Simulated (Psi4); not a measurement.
# B2PLYP/def2-SVP (density fitting, core potential, density fitting for correlation, sweep point 7) run of CdCl2 (SMILES [Cl][Cd][Cl])

What is the vertical singlet–triplet gap of CdCl2 at B2PLYP/def2-SVP (density fitting, core potential, density fitting for correlation, sweep point 7)? 

The results are computed with Psi4 1.11.

4 further runs of the same task are left out: 4 set aside as unsound or not needed.

### Step 1. The molecule

The species is CdCl2 (3 atoms), meant as a singlet with charge 0. SMILES: `[Cl][Cd][Cl]`. Geometry: a GFN1-xTB relaxation, a rough one for these elements and not checked as a minimum.

Bond lengths: Cd1–Cl2 2.234 Å, Cd1–Cl3 2.233 Å. Angles: Cl2–Cd1–Cl3 179.8°.

### Step 2. The energy at B2PLYP/def2-SVP (density fitting, core potential, density fitting for correlation, sweep point 7)

The input, cdcl2.in:

```
memory 1600 mb

molecule {
  0 1
  Cd    -0.002660    -0.001530    -0.000320
  Cl    -0.014800    -0.019460     2.233650
  Cl     0.017460     0.020990    -2.233330
  symmetry c1
}

set globals {
  puream               true
  scf_type             df
  num_frozen_docc      10
  dft_radial_points    150
  dft_spherical_points 974
}

result = energy('b2plyp/def2-SVP')
```

Command:

```bash
$ psi4 cdcl2.in cdcl2.out -n 1
```

cdcl2.out:

```text
[...]
    !!!  WARNING: ECP capability is in beta. Please check occupations closely.  !!!
[...]
  Running in c1 symmetry.
[...]
  Nuclear repulsion =  195.334026382142781
[...]
  Multiplicity = 1
[...]
  Nalpha       = 27
  Nbeta        = 27
[...]
    Number of basis functions: 67
[...]
   @DF-RKS iter   1: -1087.16225482565960   -8.60763e-01   5.29783e-03 ADIIS/DIIS
[...]
   @DF-RKS iter   7: -1087.25055090720707   -9.35040e-08   7.29263e-07 DIIS
[...]
    Orbital Energies [Eh]
    ---------------------
    Doubly Occupied:
       1A   -102.859971     2A   -102.859847     3A     -9.892560
       4A     -9.892456     5A     -7.537343     6A     -7.537250
       7A     -7.532884     8A     -7.532884     9A     -7.532791
      10A     -7.532791    11A     -4.506300    12A     -2.952191
      13A     -2.952034    14A     -2.952034    15A     -0.918726
      16A     -0.897526    17A     -0.682821    18A     -0.682821
      19A     -0.676571    20A     -0.676571    21A     -0.676086
      22A     -0.426399    23A     -0.401812    24A     -0.378363
      25A     -0.378363    26A     -0.359733    27A     -0.359733
[...]
  @DF-RKS Final Energy: -1087.25055090720707
   => Energetics <=
    Nuclear Repulsion Energy =            195.3340263821427811
    One-Electron Energy =               -1957.5191436243435419
    Two-Electron Energy =                 709.3517613617622146
    DFT Exchange-Correlation Energy =     -34.4171950267684608
    Empirical Dispersion Energy =           0.0000000000000000
    VV10 Nonlocal Energy =                  0.0000000000000000
    Total Energy =                      -1087.2505509072068435
[...]
 Multipole Moments:
 ------------------------------------------------------------------------------------
     Multipole            Electronic (a.u.)      Nuclear  (a.u.)        Total (a.u.)
 ------------------------------------------------------------------------------------
 L = 1.  Multiply by 2.5417464519 to convert [e a0] to [Debye]
 Dipole X            :          0.1236791           -0.1170537            0.0066254
 Dipole Y            :         -0.0136181            0.0122066           -0.0014115
 Dipole Z            :          0.0000000           -0.0000000            0.0000000
 Magnitude           :                                                    0.0067741
[...]
```

Run time: 7.8 s. Hardware: 1 thread of Intel Xeon Platinum 8488C (Sapphire Rapids), shared host; peak memory 0.81 GiB.

### Step 3. The triplet at the same level

The input, job.inp:

```
memory 1600 MB

molecule molecule1 {
  0 3
  Cd    -0.002660    -0.001530    -0.000320
  Cl    -0.014800    -0.019460     2.233650
  Cl     0.017460     0.020990    -2.233330
  units angstrom
  symmetry c1
}

set reference uks
set puream true
set scf_type df
set num_frozen_docc 10
set dft_radial_points 150
set dft_spherical_points 974
set maxiter 150

energy("b2plyp/def2-SVP")
print_variables()
```

Command:

```bash
$ psi4 -i job.inp -o job.out -n 1
```

job.out:

```text
[...]
    !!!  WARNING: ECP capability is in beta. Please check occupations closely.  !!!
[...]
  Running in c1 symmetry.
[...]
  Nuclear repulsion =  195.334026382142781
[...]
  Multiplicity = 3
[...]
  Nalpha       = 28
  Nbeta        = 26
[...]
    Number of basis functions: 67
[...]
   @DF-UKS iter   1: -1087.01726478409637   -7.15773e-01   3.08504e-03 ADIIS/DIIS
[...]
   @DF-UKS iter  14: -1087.04601629388708   -4.48279e-08   3.61727e-07 DIIS
[...]
   @S^2 Observed:                2.015383757E+00
[...]
    Orbital Energies [Eh]
    ---------------------
    Alpha Occupied:
       1A   -102.908513     2A   -102.905781     3A     -9.942430
       4A     -9.939707     5A     -7.592468     6A     -7.589507
       7A     -7.584358     8A     -7.581740     9A     -7.579485
      10A     -7.576840    11A     -4.475840    12A     -2.924907
      13A     -2.920369    14A     -2.916963    15A     -0.973171
      16A     -0.958491    17A     -0.672487    18A     -0.657413
      19A     -0.653179    20A     -0.641810    21A     -0.641797
      22A     -0.452662    23A     -0.450226    24A     -0.447380
      25A     -0.430280    26A     -0.415971    27A     -0.398383
      28A     -0.156635
    Alpha Virtual:
[...]
  @DF-UKS Final Energy: -1087.04601629388708
   => Energetics <=
    Nuclear Repulsion Energy =            195.3340263821427811
    One-Electron Energy =               -1956.6183630794068904
    Two-Electron Energy =                 708.6240797126394000
    DFT Exchange-Correlation Energy =     -34.3857593092623830
    Empirical Dispersion Energy =           0.0000000000000000
    VV10 Nonlocal Energy =                  0.0000000000000000
    Total Energy =                      -1087.0460162938868507
[...]
 Multipole Moments:
 ------------------------------------------------------------------------------------
     Multipole            Electronic (a.u.)      Nuclear  (a.u.)        Total (a.u.)
 ------------------------------------------------------------------------------------
 L = 1.  Multiply by 2.5417464519 to convert [e a0] to [Debye]
 Dipole X            :          0.1090561           -0.1170537           -0.0079976
 Dipole Y            :          0.0178403            0.0122066            0.0300469
 Dipole Z            :          0.0000951           -0.0000000            0.0000951
 Magnitude           :                                                    0.0310932
[...]
```

Wall time 18 s (1 thread of Intel Xeon Platinum 8488C (Sapphire Rapids), shared host); peak memory 0.81 GiB.

### Step 4. Summary of results

Level: B2PLYP/def2-SVP (density fitting, core potential, density fitting for correlation, sweep point 7), 10 core orbitals frozen.

| quantity | value |
| --- | --- |
| singlet: total energy | -1087.45101 Eh |
| singlet: HOMO energy (SCF part's orbitals) | -9.79 eV |
| singlet: LUMO energy (SCF part's orbitals) | -0.70 eV |
| singlet: HOMO–LUMO gap (SCF part's orbitals) | 9.09 eV |
| triplet: total energy | -1087.25586 Eh |
| triplet: HOMO energy (SCF part's orbitals) (highest over α and β) | -4.26 eV |
| triplet: ⟨S²⟩ | 2.015 |
| vertical energy of the triplet above the singlet | 5.310 eV |

In words: At this shape the triplet lies 5.31 eV (512 kJ/mol) above the singlet.
